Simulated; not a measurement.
# Alloy of Cu2O and Ag2O (4 of 32 Cu sites exchanged), 48 atoms, part 2 of 2

unnamed code, PAW. The steps go on from the part before.

### Step 3. HSE06 on the final geometry

in.yaml reads:

```yaml
crystal:
  lattice:
    - [8.568565, 0.000000, 0.000000]
    - [0.000000, 8.568565, 0.000000]
    - [0.000000, 0.000000, 8.568565]
  atoms:
    - { symbol: Cu, position: [0.124923, 0.121119, 0.128883] }
    - { symbol: Cu, position: [0.123201, 0.625118, 0.120988] }
    - { symbol: Cu, position: [0.625233, 0.121820, 0.128921] }
    - { symbol: Cu, position: [0.620663, 0.115413, 0.631500] }
    - { symbol: Cu, position: [0.629397, 0.617594, 0.133368] }
    - { symbol: Cu, position: [0.623996, 0.626147, 0.623501] }
    - { symbol: Cu, position: [0.383891, 0.361349, 0.138649] }
    - { symbol: Cu, position: [0.384240, 0.390093, 0.636722] }
    - { symbol: Cu, position: [0.376841, 0.871757, 0.125841] }
    - { symbol: Cu, position: [0.377990, 0.897539, 0.624036] }
    - { symbol: Cu, position: [0.872550, 0.376148, 0.123414] }
    - { symbol: Cu, position: [0.870755, 0.877699, 0.122422] }
    - { symbol: Cu, position: [0.864200, 0.865560, 0.613454] }
    - { symbol: Cu, position: [0.376217, 0.121841, 0.374367] }
    - { symbol: Cu, position: [0.384131, 0.133014, 0.888210] }
    - { symbol: Cu, position: [0.375413, 0.624624, 0.371512] }
    - { symbol: Cu, position: [0.865781, 0.118290, 0.365829] }
    - { symbol: Cu, position: [0.868405, 0.116159, 0.884697] }
    - { symbol: Cu, position: [0.871091, 0.625717, 0.352386] }
    - { symbol: Cu, position: [0.872868, 0.623565, 0.870795] }
    - { symbol: Cu, position: [0.121416, 0.367575, 0.358290] }
    - { symbol: Cu, position: [0.133101, 0.389399, 0.881383] }
    - { symbol: Cu, position: [0.115151, 0.865942, 0.360887] }
    - { symbol: Cu, position: [0.127869, 0.898133, 0.877410] }
    - { symbol: Cu, position: [0.623325, 0.376951, 0.374478] }
    - { symbol: Cu, position: [0.627036, 0.355639, 0.896095] }
    - { symbol: Cu, position: [0.623301, 0.878025, 0.368577] }
    - { symbol: Cu, position: [0.626449, 0.872284, 0.877415] }
    - { symbol: Ag, position: [0.127229, 0.128850, 0.622773] }
    - { symbol: Ag, position: [0.124960, 0.638429, 0.612324] }
    - { symbol: Ag, position: [0.866145, 0.367819, 0.618161] }
    - { symbol: Ag, position: [0.382948, 0.631697, 0.883953] }
    - { symbol: O, position: [0.998111, 0.002560, 0.006888] }
    - { symbol: O, position: [0.983521, 0.983584, 0.481593] }
    - { symbol: O, position: [0.995248, 0.502798, 0.998330] }
    - { symbol: O, position: [0.996017, 0.498003, 0.464114] }
    - { symbol: O, position: [0.502871, 0.995045, 0.003972] }
    - { symbol: O, position: [0.505487, 0.003452, 0.492841] }
    - { symbol: O, position: [0.513336, 0.481084, 0.022079] }
    - { symbol: O, position: [0.500419, 0.503883, 0.497850] }
    - { symbol: O, position: [0.251110, 0.239893, 0.251305] }
    - { symbol: O, position: [0.269166, 0.270520, 0.769822] }
    - { symbol: O, position: [0.250810, 0.745841, 0.245356] }
    - { symbol: O, position: [0.253681, 0.787479, 0.751907] }
    - { symbol: O, position: [0.747362, 0.253137, 0.249448] }
    - { symbol: O, position: [0.736329, 0.229753, 0.766399] }
    - { symbol: O, position: [0.744678, 0.757029, 0.243445] }
    - { symbol: O, position: [0.747475, 0.747880, 0.749704] }
  symmetry: { detect: false }
kpoints:
  mp_grid: { grid: [1, 1, 1], shift: [0.25, 0.25, 0.25] }
hamiltonian:
  xc: hse06
scf:
  occupations: { method: fermi_dirac, width: 0.01 }
output:
  forces: true
  eigenvalues: true
  populations: true
  eigenstates: { kpoints: [[0.25, 0.25, 0.25]], e_range: [-6.0, 6.0], localisation: true }
```

Started as:

```bash
dft run in.yaml --threads 2 --pin off --max-ram 30400MiB --runs-dir r --events-out ev --progress --plain --backend cuda --devices 0, --max-vram 18GiB
```

The log of the run:

```text
Pseudopotentials: kind: paw
Functional definition: HSE06
  parameter a = 0.25
  parameter omega = 0.11/bohr
  exchange = pbe_x - a*pbe_x_sr(omega) + a*exact_x_sr(omega)
  correlation = pbe_c
Crystal: 48 atoms, lattice volume = 629.107 Å³
Basis set: ecut = 420 eV, 12293 PW (Γ), exchange–correlation on 120×120×120 points (8 copies of the dense FFT grid, shifted against one another)
Bands: 423, of which v1, the nominal top of the filled ones, is band 352 counted from 1 (351 counted from 0)
Symmetry: 1 space group operations
k-points: 1
Non-local potential: Cu, projectors of the file, l = 0: 3, l = 1: 2, l = 2: 3, l = 3: 1
Non-local potential: Ag, projectors of the file, l = 0: 3, l = 1: 2, l = 2: 2, l = 3: 1
Non-local potential: O, projectors of the file, l = 0: 2, l = 1: 2, l = 2: 1
PAW form: soft (Blöchl's): semilocal exchange-correlation on the pseudo side does not see the compensation charge
PAW frozen core: Cu, regenerated for the run's functional, and the local potential with it (the file was generated under x = pbe(κ = 0.804, μ = 0.2195149727645171), c = pbe(β = 0.06672455060314922))
PAW frozen core: Ag, regenerated for the run's functional, and the local potential with it (the file was generated under x = pbe(κ = 0.804, μ = 0.2195149727645171), c = pbe(β = 0.06672455060314922))
PAW frozen core: O, regenerated for the run's functional, and the local potential with it (the file was generated under x = pbe(κ = 0.804, μ = 0.2195149727645171), c = pbe(β = 0.06672455060314922))
PAW one-centre angular grid: Cu, 590 points (default); XC on 64 Gauss nodes
PAW one-centre angular grid: Ag, 590 points (default); XC on 96 Gauss nodes
PAW one-centre angular grid: O, 110 points (default); XC on 96 Gauss nodes
Initial density: superposition of atomic densities (neutral atoms: chi_scale 0, normalization atom), corrected by the library's trained network
Initial wavefunctions: pseudopotential atomic-orbital guess
Functional: x = pbe(κ = 0.804, μ = 0.2195149727645171), c = pbe(β = 0.06672455060314922), warm-up for x = pbe(κ = 0.804, μ = 0.2195149727645171) + 0.25 (exact − pbe) at short range (hse, ω = 0.20786987370883472 Å⁻¹), c = pbe(β = 0.06672455060314922); HSE06 as pw.x's `hse` composes it (authors' and Libxc's form: `xc: wpbeh`)
SCF iter   1: F=—  HF=-224923.127962 eV  |F-HF|=—  |Δ(HF+E_count)|=         —  Δρ=3.94e-3  dr2=8.61e-2  ethr=1.77e-3  ⟨swp⟩=16.0  Hψ=1866  notcnv=0
preconditioner: auto → none  [insulator: Δε(μ)=1.000 eV  Ē_g=10.102 eV  σ=0.010 eV  W_gap=1.00  n_scr=250 (ndim 8)  ℏωp=31.3 eV  f_vac=0.020  D(μ)=0.00/eV (n_scr^D=0)]
SCF iter   2: F=—  HF=-224923.164899 eV  |F-HF|=—  |Δ(HF+E_count)|=   3.69e-2  Δρ=7.37e-3  dr2=3.01e-1  ethr=1.22e-5  ⟨swp⟩=7.0  Hψ=1286  notcnv=0
SCF iter   3: F=—  HF=-224923.125921 eV  |F-HF|=—  |Δ(HF+E_count)|=   3.90e-2  Δρ=3.05e-3  dr2=4.66e-2  ethr=1.22e-5  ⟨swp⟩=5.0  Hψ=1149  notcnv=0
iter 4 solved again at ethr=3.24e-7 eV; its pass at ethr=6.61e-6 eV (dr2=2.28e-3 eV) is discarded
SCF iter   4: F=—  HF=-224923.120007 eV  |F-HF|=—  |Δ(HF+E_count)|=   5.91e-3  Δρ=8.42e-4  dr2=2.41e-3  ethr=3.24e-7  ⟨swp⟩=5.0  Hψ=1897  notcnv=0
SCF iter   5: F=—  HF=-224923.120554 eV  |F-HF|=—  |Δ(HF+E_count)|=   5.48e-4  Δρ=6.60e-4  dr2=2.22e-3  ethr=3.24e-7  ⟨swp⟩=5.0  Hψ=1097  notcnv=0
SCF iter   6: F=—  HF=-224923.120351 eV  |F-HF|=—  |Δ(HF+E_count)|=   2.03e-4  Δρ=1.82e-4  dr2=1.39e-4  ethr=3.16e-7  ⟨swp⟩=3.0  Hψ=782  notcnv=0
SCF iter   7: F=-224923.120384 eV  HF=-224923.120388 eV  |F-HF|=3.80e-6  |Δ(HF+E_count)|=   3.71e-5  Δρ=1.06e-4  dr2=4.24e-5  ethr=1.97e-8  ⟨swp⟩=3.0  Hψ=933  notcnv=0
SCF 1 stopped early in 7 iterations: F = -224923.120384 eV  dr2 = 4.24e-5
Initial density: handed on by an earlier stage of this run
Initial wavefunctions: those handed on with the density
Functional: x = pbe(κ = 0.804, μ = 0.2195149727645171) + 0.25 (exact − pbe) at short range (hse, ω = 0.20786987370883472 Å⁻¹), c = pbe(β = 0.06672455060314922); HSE06 as pw.x's `hse` composes it (authors' and Libxc's form: `xc: wpbeh`)
Exchange kernel: α = 0.2500, screened, ω = 0.2079 Å⁻¹, Wigner–Seitz truncation, v(0) = 821.1429 eV·Å³, q-mesh 1×1×1, nearest image of the exchange supercell L = 8.57 Å, pair-density grid 45×45×45, without the augmentation charges, whose exchange is taken in its separable form (sized by the pseudopotential files, 60×60×60 at the most), smooth part of the exchange summed in real space on grids 60×60 [...]
Frozen-core exchange: fock
SCF iter   1: F=—  HF=-224909.908180 eV  |F-HF|=—  |Δ(HF+E_count)|=         —  Δρ=5.23e-2  dr2=1.21e1  ethr=6.03e-8  ⟨swp⟩=11.0  Hψ=2244  notcnv=0
preconditioner: auto → none  [insulator: Δε(μ)=2.537 eV  Ē_g=12.704 eV  σ=0.010 eV  W_gap=1.00  n_scr=250 (ndim 8)  ℏωp=31.3 eV  f_vac=0.020  D(μ)=0.00/eV (n_scr^D=0)]
SCF iter   2: F=—  HF=-224910.550104 eV  |F-HF|=—  |Δ(HF+E_count)|=   6.42e-1  Δρ=5.22e-2  dr2=1.14e1  ethr=6.03e-8  ⟨swp⟩=6.0  Hψ=2240  notcnv=0
SCF iter   3: F=—  HF=-224907.535631 eV  |F-HF|=—  |Δ(HF+E_count)|=    3.01e0  Δρ=1.02e-2  dr2=5.59e-1  ethr=6.03e-8  ⟨swp⟩=6.0  Hψ=2095  notcnv=0
SCF iter   4: F=—  HF=-224907.973398 eV  |F-HF|=—  |Δ(HF+E_count)|=   4.38e-1  Δρ=9.46e-3  dr2=4.53e-1  ethr=6.03e-8  ⟨swp⟩=6.0  Hψ=1926  notcnv=0
SCF iter   5: F=—  HF=-224907.892915 eV  |F-HF|=—  |Δ(HF+E_count)|=   8.05e-2  Δρ=3.41e-3  dr2=6.30e-2  ethr=6.03e-8  ⟨swp⟩=5.0  Hψ=1827  notcnv=0
SCF iter   6: F=—  HF=-224907.881891 eV  |F-HF|=—  |Δ(HF+E_count)|=   1.10e-2  Δρ=5.55e-4  dr2=4.81e-3  ethr=6.03e-8  ⟨swp⟩=4.0  Hψ=1542  notcnv=0
SCF iter   7: F=—  HF=-224907.897450 eV  |F-HF|=—  |Δ(HF+E_count)|=   1.56e-2  Δρ=1.47e-3  dr2=1.10e-2  ethr=6.03e-8  ⟨swp⟩=6.0  Hψ=1495  notcnv=0
SCF iter   8: F=—  HF=-224907.895174 eV  |F-HF|=—  |Δ(HF+E_count)|=   2.28e-3  Δρ=3.26e-4  dr2=4.82e-4  ethr=6.03e-8  ⟨swp⟩=4.0  Hψ=1428  notcnv=0
SCF iter   9: F=—  HF=-224907.895127 eV  |F-HF|=—  |Δ(HF+E_count)|=   4.70e-5  Δρ=2.34e-4  dr2=3.12e-4  ethr=5.80e-8  ⟨swp⟩=3.0  Hψ=923  notcnv=0
SCF iter  10: F=-224907.895070 eV  HF=-224907.895085 eV  |F-HF|=1.48e-5  |Δ(HF+E_count)|=   4.21e-5  Δρ=8.78e-5  dr2=1.01e-4  ethr=3.39e-8  ⟨swp⟩=3.0  Hψ=841  notcnv=0
  Residual-converged pass: ⟨swp⟩=4.0  Hψ=1238  notcnv=0  max |occ|·‖R‖ = 5.6e-6 eV (tolerance 6.7e-6 eV)  dr2=1.01e-4  dr2_onsite=7.33e-6  max |Δocc| = 0.0e0
hybrid outer 1: dexx = +5.017e-1 eV, tail = 1.94e-3 eV
SCF iter   1: F=—  HF=-224907.895678 eV  |F-HF|=—  |Δ(HF+E_count)|=         —  Δρ=1.79e-4  dr2=1.32e-4  ethr=1.38e-6  ⟨swp⟩=10.0  Hψ=989  notcnv=0
preconditioner: auto → none  [insulator: Δε(μ)=2.466 eV  Ē_g=12.380 eV  σ=0.010 eV  W_gap=1.00  n_scr=250 (ndim 8)  ℏωp=31.3 eV  f_vac=0.029  D(μ)=0.00/eV (n_scr^D=0)]
SCF iter   2: F=—  HF=-224907.895676 eV  |F-HF|=—  |Δ(HF+E_count)|=   2.12e-6  Δρ=5.29e-5  dr2=1.53e-5  ethr=1.70e-8  ⟨swp⟩=4.0  Hψ=1129  notcnv=0
SCF iter   3: F=—  HF=-224907.895700 eV  |F-HF|=—  |Δ(HF+E_count)|=   2.37e-5  Δρ=6.15e-5  dr2=1.57e-5  ethr=1.37e-9  ⟨swp⟩=6.0  Hψ=1108  notcnv=0  defer=3
SCF iter   4: F=—  HF=-224907.895698 eV  |F-HF|=—  |Δ(HF+E_count)|=   1.69e-6  Δρ=2.27e-5  dr2=2.89e-6  ethr=1.37e-9  ⟨swp⟩=5.0  Hψ=931  notcnv=0
SCF iter   5: F=—  HF=-224907.895698 eV  |F-HF|=—  |Δ(HF+E_count)|=   5.28e-7  Δρ=1.27e-5  dr2=8.48e-7  ethr=3.72e-10  ⟨swp⟩=3.0  Hψ=991  notcnv=0
SCF iter   6: F=—  HF=-224907.895697 eV  |F-HF|=—  |Δ(HF+E_count)|=   7.91e-8  Δρ=5.58e-6  dr2=4.81e-7  ethr=8.13e-11  ⟨swp⟩=3.0  Hψ=898  notcnv=0
SCF iter   7: F=—  HF=-224907.895699 eV  |F-HF|=—  |Δ(HF+E_count)|=   1.41e-6  Δρ=1.37e-5  dr2=8.68e-7  ethr=1.77e-11  ⟨swp⟩=7.0  Hψ=1137  notcnv=0  defer=3
SCF iter   8: F=—  HF=-224907.895699 eV  |F-HF|=—  |Δ(HF+E_count)|=   1.70e-7  Δρ=2.79e-6  dr2=4.99e-8  ethr=1.77e-11  ⟨swp⟩=7.0  Hψ=1029  notcnv=0  defer=1
SCF iter   9: F=-224907.895699 eV  HF=-224907.895699 eV  |F-HF|=3.62e-8  |Δ(HF+E_count)|=   7.08e-8  Δρ=3.02e-6  dr2=3.83e-8  ethr=1.04e-11 (applied; sched 3.64e-12)  ⟨swp⟩=6.0  Hψ=825  notcnv=0  defer=5
SCF 3 converged in 9 iterations: F = -224907.895699 eV  dr2 = 3.83e-8
  Residual-converged pass: ⟨swp⟩=3.0  Hψ=1000  notcnv=0  max |occ|·‖R‖ = 1.8e-6 eV (tolerance 2.2e-6 eV)  dr2=3.68e-8  dr2_onsite=1.49e-8  max |Δocc| = 0.0e0
[... from here the SCF cycle lines were not kept, up to the last twenty ...]
hybrid outer 2: dexx = +3.379e-5 eV, tail = 1.89e-6 eV, Δε = 7.65e-3 eV (about 3.21e-4 eV left of the loop's levels), ΔF = 2.26e-2 eV/Å (tail 4.32e-3)
SCF iter   1: F=—  HF=-224907.895703 eV  |F-HF|=—  |Δ(HF+E_count)|=         —  Δρ=4.58e-6  dr2=6.24e-8  ethr=1.34e-9  ⟨swp⟩=14.0  Hψ=976  notcnv=0
preconditioner: auto → none  [insulator: Δε(μ)=2.467 eV  Ē_g=12.380 eV  σ=0.010 eV  W_gap=1.00  n_scr=250 (ndim 8)  ℏωp=31.3 eV  f_vac=0.029  D(μ)=0.00/eV (n_scr^D=0)]
SCF iter   2: F=—  HF=-224907.895703 eV  |F-HF|=—  |Δ(HF+E_count)|=   3.85e-8  Δρ=5.94e-6  dr2=1.63e-7  ethr=1.02e-11 (applied; sched 8.38e-12)  ⟨swp⟩=6.0  Hψ=1106  notcnv=0  defer=3
SCF iter   3: F=-224907.895703 eV  HF=-224907.895703 eV  |F-HF|=7.71e-9  |Δ(HF+E_count)|=   2.85e-8  Δρ=1.63e-6  dr2=9.23e-9  ethr=1.02e-11 (applied; sched 8.38e-12)  ⟨swp⟩=5.0  Hψ=933  notcnv=0  defer=3
SCF 4 converged in 3 iterations: F = -224907.895703 eV  dr2 = 9.23e-9
  Residual-converged pass: ⟨swp⟩=3.0  Hψ=776  notcnv=0  max |occ|·‖R‖ = 2.2e-6 eV (tolerance 2.7e-6 eV)  dr2=9.31e-9  dr2_onsite=4.26e-9  max |Δocc| = 0.0e0
hybrid outer 3: dexx = +3.177e-8 eV, tail = 2.77e-8 eV, Δε = 1.36e-4 eV (about 2.95e-5 eV left of the loop's levels), ΔF = 2.49e-4 eV/Å (tail 2.50e-4)
WARN: the filled states extend beyond the cell (their overlap across the Brillouin zone is 0.281, against 0 in a metal and nearly 1 for localised states). With one k-point a hybrid's gap, moments and forces can then be wrong. Use a denser k-mesh, or a larger cell for a defect
NSCF: frozen V_eff on 1 k-points
hybrid SCF converged: 3 outer / 22 inner (+7 warm-up), last move |dexx| = 3.18e-8 eV, tail = 2.77e-8 eV
Stability not checked: this state was not tested for a lower state beside it, because the functional holds exact exchange (a hybrid, or Hartree-Fock), whose exchange loop this test does not read (fock_operator; see scf.lower_state_search)
Free energy (F): -224907.895703 eV
Harris-Foulkes:  -224907.895703 eV  (|F-HF|=7.71e-9)
Internal energy: -224907.895703 eV  (E = F + TS)
E sigma→0 (E₀):  -224907.895703 eV
Fermi energy:    11.531568 eV
--- Per-component energies (eV) ---
  E_band       = -15853.456680
  E_kinetic    = 13329.708846
  E_local      = -150538.297155  (includes V_loc(G=0)·N_el)
  E_nonlocal   = 12403.508458
  E_hartree    = 66221.761161
  E_xc         = -3501.453444
  E_vxc        = -4451.690942  (∫ρ·V_xc dr)
  E_exx        = -3683.765899  (= α·E_x^exact, valence–valence)
  E_paw        = -62186.699983  (= ΣΔE_a)
  E_vpaw       = -11672.705413  (= ΣTr[D̂ρ^β])
  E_aug_tail   = 0.046316  (compensation charges beyond the density's cutoff)
  E_ewald      = -96943.654615
  E_core_change = -9.049386  (= ΣΔE_core)
  E_smearing   = -0.000000  (= −TS)
  E_closure    = -0.000003  (closes the sum)
  Σ components = -224907.895703   (vs F -224907.895703, Δ=0.00e0)
--- Forces (eV/Å), atoms counted from 1 ---
  atom   1  Cu    -0.00349945     0.02011806    -0.01704054
  atom   2  Cu     0.00745785     0.00230913     0.00121911
  atom   3  Cu     0.00105735    -0.00322350     0.00375744
  atom   4  Cu     0.00150207     0.03049679    -0.03664347
  atom   5  Cu    -0.00955796     0.03925838    -0.03038626
  atom   6  Cu    -0.00345601     0.00574282    -0.00252384
  atom   7  Cu    -0.05738263     0.02629134    -0.01868340
  atom   8  Cu     0.00036124    -0.05115899    -0.06605443
  atom   9  Cu    -0.00552431     0.01717137     0.01014435
  atom  10  Cu     0.03059955    -0.05236164    -0.04535841
  atom  11  Cu     0.00925042    -0.01851110     0.00044837
  atom  12  Cu     0.01191809    -0.01674425    -0.00175086
  atom  13  Cu     0.01603431     0.02493329     0.04429643
  atom  14  Cu     0.00828545     0.00889600     0.00317961
  atom  15  Cu    -0.00769098    -0.04336302    -0.01056220
  atom  16  Cu    -0.00263785     0.01067626    -0.00055851
  atom  17  Cu     0.00171479     0.02726628     0.00894161
  atom  18  Cu     0.04035547     0.01292272    -0.01480288
  atom  19  Cu    -0.02902061     0.03626751     0.03294495
  atom  20  Cu    -0.00432348     0.02068903     0.02428094
  atom  21  Cu     0.05440972     0.00564425     0.01512132
  atom  22  Cu    -0.04573446    -0.05146770     0.01188726
  atom  23  Cu     0.05201098     0.02647824     0.01121229
  atom  24  Cu    -0.05513682    -0.04952981     0.02984315
  atom  25  Cu    -0.00164208    -0.01736754     0.00498304
  atom  26  Cu    -0.00193947     0.06135326    -0.06579264
  atom  27  Cu     0.00114579    -0.01869743     0.01202802
  atom  28  Cu    -0.00595494     0.01015687     0.00242685
  atom  29  Ag    -0.00393888    -0.00599862     0.00121962
  atom  30  Ag     0.00576678    -0.01833098     0.02411555
  atom  31  Ag    -0.00259121     0.01531207     0.02040915
  atom  32  Ag     0.00388681    -0.01513841    -0.00109185
  atom  33  O     -0.00015282     0.00541065    -0.01162964
  atom  34  O      0.00971900     0.01146393     0.00384711
  atom  35  O      0.03566597     0.00759460    -0.03624091
  atom  36  O     -0.00169153    -0.01250205     0.01113523
  atom  37  O      0.01681656    -0.00816627     0.03077521
  atom  38  O     -0.02677757     0.00678368     0.02250941
  atom  39  O      0.01971015     0.01338721     0.03832138
  atom  40  O      0.01297711     0.01030101     0.03771916
  atom  41  O     -0.00629209    -0.01740237     0.02579827
  atom  42  O     -0.03566139     0.03626461    -0.01621129
  atom  43  O     -0.00841312     0.00019246    -0.01568069
  atom  44  O      0.00019980     0.01639177    -0.01406141
  atom  45  O     -0.01139341    -0.03147957     0.00799177
  atom  46  O      0.01544924    -0.01507322     0.00291999
  atom  47  O     -0.01440184    -0.03401299    -0.02135269
  atom  48  O     -0.01145260    -0.02919226    -0.01701096
  max |Σ_I F_I| component: 5.19e-5 eV/Å
--- Band table (eV) ---
  k-point 0: bands = [... 340 lower levels ..., "9.7502", "9.7586", "9.8112", "9.8554", "9.9084", "9.9298", "9.9860", "10.0334", "10.0442", "10.0603", "10.1100", "10.2981", "12.7650", "13.4285", "13.5829", "13.7246", "13.8251", "13.8700", "13.9589", "14.0394", "14.0866", "14.3379", "14.4846", "14.5327", ... 59 higher levels ...]
--- Löwdin populations: 48 sites ---
  site symbol       q [e]
     0     Cu     18.4190
     1     Cu     18.4207
     2     Cu     18.4269
     3     Cu     18.4175
     4     Cu     18.4171
     5     Cu     18.4181
     6     Cu     18.4268
     7     Cu     18.4218
     8     Cu     18.4278
     9     Cu     18.4201
    10     Cu     18.4311
    11     Cu     18.4274
    12     Cu     18.4265
    13     Cu     18.4217
    14     Cu     18.4304
    15     Cu     18.4263
    16     Cu     18.4277
    17     Cu     18.4209
    18     Cu     18.4266
    19     Cu     18.4238
    20     Cu     18.4192
    21     Cu     18.4200
    22     Cu     18.4272
    23     Cu     18.4191
    24     Cu     18.4289
    25     Cu     18.4236
    26     Cu     18.4263
    27     Cu     18.4281
    28     Ag     18.4502
    29     Ag     18.4454
    30     Ag     18.4510
    31     Ag     18.4533
    32      O      6.9875
    33      O      6.9937
    34      O      6.9908
    35      O      6.9873
    36      O      6.9918
    37      O      6.9869
    38      O      6.9891
    39      O      6.9908
    40      O      6.9872
    41      O      6.9928
    42      O      6.9914
    43      O      6.9887
    44      O      6.9917
    45      O      6.9876
    46      O      6.9874
    47      O      6.9909
  spilling = 0.003543 (of n_electrons = 704.000000)
```

It took 61 s on 1 × NVIDIA H100 80GB HBM3 with 2 threads of AMD EPYC 7R13, shared host; peak host memory 2.5 GiB.

The program warns that the k points sampled are too few to trust the gap.

Spacing of the frontier levels at the single k point (¼, ¼, ¼): 2.47 eV (10.298 to 12.765 eV).

The states next to the gap (eigenstates.tsv), from the top filled level:

```
level (eV)  spin  filling  atoms sharing it  main element  its share  largest atom
     -0.37  both     2.00              26.9            Cu       0.82             –
     -0.31  both     2.00              23.9            Cu       0.79   Cu28 (0.11)
     -0.26  both     2.00              24.8            Cu       0.80             –
     -0.25  both     2.00              26.5            Cu       0.79             –
     -0.24  both     2.00              27.1            Cu       0.80             –
     -0.19  both     2.00              25.0            Cu       0.74             –
      0.00  both     2.00              25.8            Cu       0.78    Cu3 (0.11)
      2.47  both     0.00              40.3            Cu       0.60             –
```

The largest force by HSE06 is only 0.09 eV/Å (on Cu26), so the positions lie close to this level's own in this cell.

### Step 4. Results

The summary covers parts 1 to 2. Changes of volume or cell count from the first structure of part 1.

```
             level        time  top filled to lowest empty (eV)
PBEsol, relaxation  19 s (GPU)                             0.96
             HSE06  61 s (GPU)                             2.47
```

| quantity | value |
| --- | --- |
| relaxation | 6 recorded steps, 3.28 eV gained |
| largest shift | 0.31 Å (O42) |
| relaxed cell | a = 8.569 Å, b = 8.569 Å, c = 8.569 Å, α = 90.00°, β = 90.00°, γ = 90.00° |
| mean bonds | Ag–O 2.083, Cu–O 1.826 Å |

**Reading.** Relaxation gains 3.28 eV, with shifts up to 0.31 Å (O42), while the volume changes by +0.3 %. The mean lengths of the listed bonds run from Cu–O 1.83 Å to Ag–O 2.08 Å. At the same k points, PBEsol gives a spacing 1.51 eV smaller than the 2.47 eV of HSE06. With one k point the spacing samples only the states that fold onto it, so it can exceed the gap over the zone.
